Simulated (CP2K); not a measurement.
# C2HClFIn (SMILES C#[C][In]([F])[Cl]) at GFN2-xTB

What is the energy change on altering one bond length of C2HClFIn at GFN2-xTB? 

Program for the calculation: CP2K 2026.2.

7 further runs of the same task are left out: 3 that didn't finish, 4 set aside as unsound or not needed.

## (1) Starting point

The species is C2HClFIn (6 atoms), meant as a singlet with charge 0. As SMILES, `C#[C][In]([F])[Cl]`. The shape is that of a PBE0-D4/def2-TZVP optimisation.

Bond lengths: C1–C2 1.206 Å, C2–In3 2.048 Å, In3–F4 1.933 Å, In3–Cl5 2.293 Å, C1–H6 1.067 Å. Angles: C1–C2–In3 179.4°, C2–In3–F4 120.7°, C2–In3–Cl5 127.6°, F4–In3–Cl5 111.7°, C2–C1–H6 179.8°.

## (2) A single-point energy at GFN2-xTB

Contents of job.inp:

```
&GLOBAL
   PROJECT job
   RUN_TYPE ENERGY
   PRINT_LEVEL MEDIUM
&END GLOBAL

&FORCE_EVAL
   METHOD Quickstep
   &DFT
      &QS
         METHOD XTB
         EPS_DEFAULT 1.0E-10
         &XTB
            GFN_TYPE TBLITE
            &TBLITE
               METHOD GFN2
            &END TBLITE
            CHECK_ATOMIC_CHARGES F
         &END XTB
      &END QS
      &POISSON
         PERIODIC NONE
         POISSON_SOLVER ANALYTIC
      &END POISSON
      &SCF
         SCF_GUESS ATOMIC
         EPS_SCF 1.0E-06
         MAX_SCF 150
         ADDED_MOS 2
         &DIAGONALIZATION
            ALGORITHM STANDARD
         &END DIAGONALIZATION
         &MIXING
            METHOD DIRECT_P_MIXING
            ALPHA 0.4
         &END MIXING
      &END SCF
      &PRINT
         &MOMENTS
            PERIODIC F
            REFERENCE COM
            MAX_MOMENT 1
         &END MOMENTS
         &MO ON
            ENERGIES T
            OCCUPATION_NUMBERS T
            NDIGITS 6
            &EACH
               QS_SCF 0
            &END EACH
            ADD_LAST NUMERIC
         &END MO
         &HIRSHFELD OFF
         &END HIRSHFELD
      &END PRINT
   &END DFT
   &SUBSYS
      &CELL
         ABC 15.4 14.9 17.5
         PERIODIC NONE
      &END CELL
      &COORD
         C      8.844350     8.168850    10.601300
         C      8.194950     7.948650     9.609200
         In     7.100250     7.592850     7.915800
         F      5.982450     6.021950     7.776800
         Cl     6.996850     8.878050     6.019600
         H      9.417550     8.360950    11.480400
      &END COORD
   &END SUBSYS
&END FORCE_EVAL
```

Run with:

```console
$ OMP_NUM_THREADS=1 cp2k.psmp -i job.inp > job.out 2>&1
```

Log:

```text
CP2K| version string:                                       CP2K version 2026.2
[...]
 GLOBAL| Method name                                                        CP2K
[...]
 GLOBAL| Run type                                                         ENERGY
[...]
                             - Atoms:                                          6
[...]
                             - Spherical basis functions:                     31
[...]
 Number of electrons:                                                         26
[...]
  *** SCF run converged in    19 steps ***
[...]
  Fermi energy:                                                -0.35173604128169
[...]
 TB_DIPOLE| Moment [Debye]          2.70885324       2.03582743       2.66863163
 TB_DIPOLE| Derivative [a.u.]       0.00000000       0.00000000       0.00000000
[...]
 ENERGY| Total FORCE_EVAL ( QS ) energy [hartree]            -15.281267127769990
[...]
```

Run time: 0.22 s. Hardware: 1 thread of Arm Neoverse V2, shared host.

## (3) The distorted shape, same level

Contents of mol.inp:

```
&GLOBAL
  PROJECT mol
  RUN_TYPE ENERGY
  PRINT_LEVEL MEDIUM
&END

&FORCE_EVAL
  METHOD Quickstep
  &DFT
    CHARGE 0
    MULTIPLICITY 1
    &QS
      METHOD XTB
      EPS_DEFAULT 1.0E-10
      &XTB
        GFN_TYPE TBLITE
        &TBLITE
          METHOD GFN2
        &END
        CHECK_ATOMIC_CHARGES F
      &END
    &END
    &POISSON
      PERIODIC NONE
      POISSON_SOLVER ANALYTIC
    &END
    &SCF
      SCF_GUESS ATOMIC
      EPS_SCF 1.0E-06
      MAX_SCF 150
      ADDED_MOS 2
      &DIAGONALIZATION
        ALGORITHM STANDARD
      &END
      &MIXING
        METHOD DIRECT_P_MIXING
        ALPHA 0.4
      &END
    &END
    &PRINT
      &MOMENTS
        PERIODIC F
        REFERENCE COM
        MAX_MOMENT 1
      &END
      &MO ON
        ENERGIES T
        OCCUPATION_NUMBERS T
        NDIGITS 6
        &EACH
          QS_SCF 0
        &END
        ADD_LAST NUMERIC
      &END
      &HIRSHFELD OFF
      &END
    &END
  &END
  &SUBSYS
    &CELL
      ABC [angstrom] 15.4 15.2 18
      PERIODIC NONE
    &END
    &COORD
      C      8.844350     8.126082    11.135712
      C      8.194950     7.905882    10.143612
      In     7.100250     7.550082     8.450212
      F      5.982450     5.979182     8.311212
      Cl     6.965832     9.220817     5.985188
      H      9.417550     8.318182    12.014812
    &END
  &END
&END
```

Run with:

```console
$ OMP_NUM_THREADS=1 cp2k.psmp -i mol.inp > mol.out 2>&1
```

Log:

```text
CP2K| version string:                                       CP2K version 2026.2
[...]
 GLOBAL| Method name                                                        CP2K
[...]
 GLOBAL| Run type                                                         ENERGY
[...]
                             - Atoms:                                          6
[...]
                             - Spherical basis functions:                     31
[...]
 Number of electrons:                                                         26
[...]
  *** SCF run converged in    21 steps ***
[...]
  Fermi energy:                                                -0.39166261780447
[...]
 TB_DIPOLE| Moment [Debye]          2.95889846       0.96763185       4.56871300
 TB_DIPOLE| Derivative [a.u.]       0.00000000       0.00000000       0.00000000
[...]
 ENERGY| Total FORCE_EVAL ( QS ) energy [hartree]            -15.240985592066060
[...]
```

Run time: 0.22 s. Hardware: 1 thread of Arm Neoverse V2, shared host.

## (4) Summary of results

Level: GFN2-xTB.

| quantity | value |
| --- | --- |
| first shape: total energy | -15.28127 Eh |
| first shape: dipole moment (from atomic charges alone) | 4.31 D |
| first shape: HOMO energy | -12.19 eV |
| first shape: LUMO energy | -8.68 eV |
| first shape: HOMO–LUMO gap | 3.52 eV |
| first shape: dispersion energy | -9.31 kJ/mol |
| distorted shape: total energy | -15.24099 Eh |
| distorted shape: dipole moment (from atomic charges alone) | 5.53 D |
| distorted shape: HOMO energy | -11.32 eV |
| distorted shape: LUMO energy | -10.00 eV |
| distorted shape: HOMO–LUMO gap | 1.32 eV |
| distorted shape: dispersion energy | -8.91 kJ/mol |
| energy change with the In3–Cl5 bond stretched from 2.293 to 2.981 Å | 1.096 eV |

**Reading.** With the In3–Cl5 bond stretched from 2.293 to 2.981 Å the energy rises by 1.10 eV (25 kcal/mol). The first shape isn't relaxed at this level, so the change isn't measured from a minimum. The dipole (first shape) comes from point charges on the atoms alone, without atomic dipoles, so it is partial. The dipole (distorted shape) comes from point charges on the atoms alone, without atomic dipoles, so it is partial.
